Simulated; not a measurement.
# C3H6O2Si: ring puckering

Method: RKS PBE0-D4/def2-SVP; program: unnamed code.

## 1. The starting structure

SMILES `[SiH3]C1OC=CO1`, 12 atoms, charge 0, spin multiplicity 1.

Atoms are counted from 1 here; the program's logs count them from 0.

Bond lengths: Si1–C2 1.924 Å, Si1–H7 1.500 Å, Si1–H8 1.503 Å, Si1–H9 1.503 Å, C2–O3 1.442 Å, C2–O6 1.441 Å, C2–H10 1.127 Å, O3–C4 1.387 Å, C4–C5 1.346 Å, C4–H11 1.094 Å, C5–O6 1.387 Å, C5–H12 1.094 Å. Angles: C2–Si1–H7 108.0°, C2–Si1–H8 109.3°, C2–Si1–H9 109.1°, H7–Si1–H8 110.4°, H7–Si1–H9 110.5°, H8–Si1–H9 109.6°, Si1–C2–O3 109.8°, Si1–C2–O6 109.9°, Si1–C2–H10 113.9°, O3–C2–O6 106.7°, O3–C2–H10 108.2°, O6–C2–H10 108.1°, C2–O3–C4 104.2°, O3–C4–C5 110.5°, O3–C4–H11 117.2°, C5–C4–H11 132.3°, C4–C5–O6 110.4°, C4–C5–H12 132.4° and more.

Geometry (Å):

```
Si   -0.76453    0.52029    1.76744
C     0.32709    0.47448    0.18348
O    -0.50558    0.60189   -0.98634
C     0.02422   -0.31457   -1.88189
C     0.89805   -1.12821   -1.26117
O     0.99106   -0.80089    0.08298
H    -1.74516   -0.61134    1.68683
H     0.11196    0.36748    2.97819
H    -1.48575    1.83735    1.83077
H     1.11164    1.28251    0.14589
H    -0.35947   -0.29132   -2.90598
H     1.47358   -1.99276   -1.60610
```

This geometry comes from a loose relaxation at PBE in a small basis, which is not shown.

## 3. Plan of the scan

First coordinate, ring dihedral O3–C4–C5–O6: 7 values from −45 to 45 °. Second coordinate, ring dihedral C5–O6–C2–O3: 7 values from −45 to 45 °.

Energies count from the relaxed molecule at the same level. Points are written as (first, second).

(The set-up runs are not shown.)

## 4. The run at (−45°, −15°)

input.yaml reads:

```yaml
crystal:
  periodic: [false, false, false]
  atoms:
    - { symbol: Si, position_ang: [-1.057603, -0.113738, 1.529912] }
    - { symbol: C, position_ang: [0.240119, 0.371969, 0.190308] }
    - { symbol: O, position_ang: [-0.502806, 0.530938, -1.011009] }
    - { symbol: C, position_ang: [0.177495, -0.240309, -1.921479] }
    - { symbol: C, position_ang: [0.653252, -1.234896, -1.171253] }
    - { symbol: O, position_ang: [1.174795, -0.675968, -0.030152] }
    - { symbol: H, position_ang: [-1.721801, -1.376024, 1.09203] }
    - { symbol: H, position_ang: [-0.386211, -0.337642, 2.845154] }
    - { symbol: H, position_ang: [-2.084793, 0.959095, 1.681452] }
    - { symbol: H, position_ang: [0.806073, 1.276555, 0.484461] }
    - { symbol: H, position_ang: [-0.29981, -0.291314, -2.897059] }
    - { symbol: H, position_ang: [1.219221, -2.10255, -1.506989] }
basis:
  gaussian: { orbitals: def2-SVP }
hamiltonian:
  xc: pbe0
  dispersion: d4
output:
  forces: true
relax:
  f_tol: 0.02
  max_steps: 50
  escape_saddle: false
  constraints: [{ sites: [2, 3, 4, 5] }, { sites: [4, 5, 1, 2] }]
scf:
  lower_state_search: "off"
```

The run is started by

```sh
dft run input.yaml --threads 1 --pin off --max-ram 2560MiB --backend cpu --events-out ev --progress --plain --runs-dir out
```

What time and memory should one allow on 1 thread of Arm Neoverse V2, shared host?

About 36 s, with a peak of 0.25 GiB.
